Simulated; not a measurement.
Working through energies of removing a hydrogen of C₃H₄S₂, SMILES CSC=C=S

With the program's Python interface.

Notebook, run cell by cell (the value of a cell's last expression is shown):

```python
import dft as az
```

```python
def single_point(molecule, charge=0, unpaired=0):
    calc = (
        molecule.calculation()
        .basis(gaussian="6-31G")
        .functional("cam_b3lyp")
        .scf(lower_state_search="standard")
    )
    if charge:
        calc = calc.charge(charge)
    if unpaired:
        calc = calc.spin("collinear", total=unpaired)
    return calc.run().report["free_energy_ev"]

GEOMETRY = """
C    -1.28650    0.53620   -0.30720
S    -0.59610   -1.05510   -0.82050
C     0.86830   -1.15590    0.08910
C     1.55000   -0.10960    0.44550
S     2.50610    1.32720    0.95580
H    -0.66700    1.36340   -0.66360
H    -1.37940    0.58720    0.78130
H    -2.28380    0.64700   -0.74200
H     1.28840   -2.14040    0.26150
"""

def without(molecule, index):
    rest = az.Crystal.molecule()
    for i, site in enumerate(molecule.cartesian_sites):
        if i != index:
            rest = rest.atom(site.symbol, site.position_ang)
    return rest

c3h4s2 = az.Crystal.molecule()
for line in GEOMETRY.strip().splitlines():
    symbol, *xyz = line.split()
    c3h4s2 = c3h4s2.atom(symbol, [float(v) for v in xyz])

whole = single_point(c3h4s2, 0)
hydrogen = single_point(az.Crystal.molecule().atom("H", (0, 0, 0)), 0, 1)
print(f"E(molecule) = {whole:.5f} eV, E(H) = {hydrogen:.5f} eV")
for index in [7, 8]:
    radical = single_point(without(c3h4s2, index), 0, 1)
    print(f"H{index}: homolysis {(radical + hydrogen - whole):.3f} eV")
```

    E(molecule) = -24839.61333 eV, E(H) = -13.51936 eV
    H7: homolysis 5.170 eV
    H8: homolysis 4.111 eV

The settings weren't tested for convergence. The geometry is a force-field or estimated start, not a minimum of this method, and the basis set is short of its limit. All parts are taken at fixed geometry, without zero-point energy. Finished in 13 s on 1 thread of Intel(R) Xeon(R) 6975P-C (Granite Rapids), on a shared host, peak memory 0.26 GiB.

(Lines on the test bed's own set-up are left out of the output.)
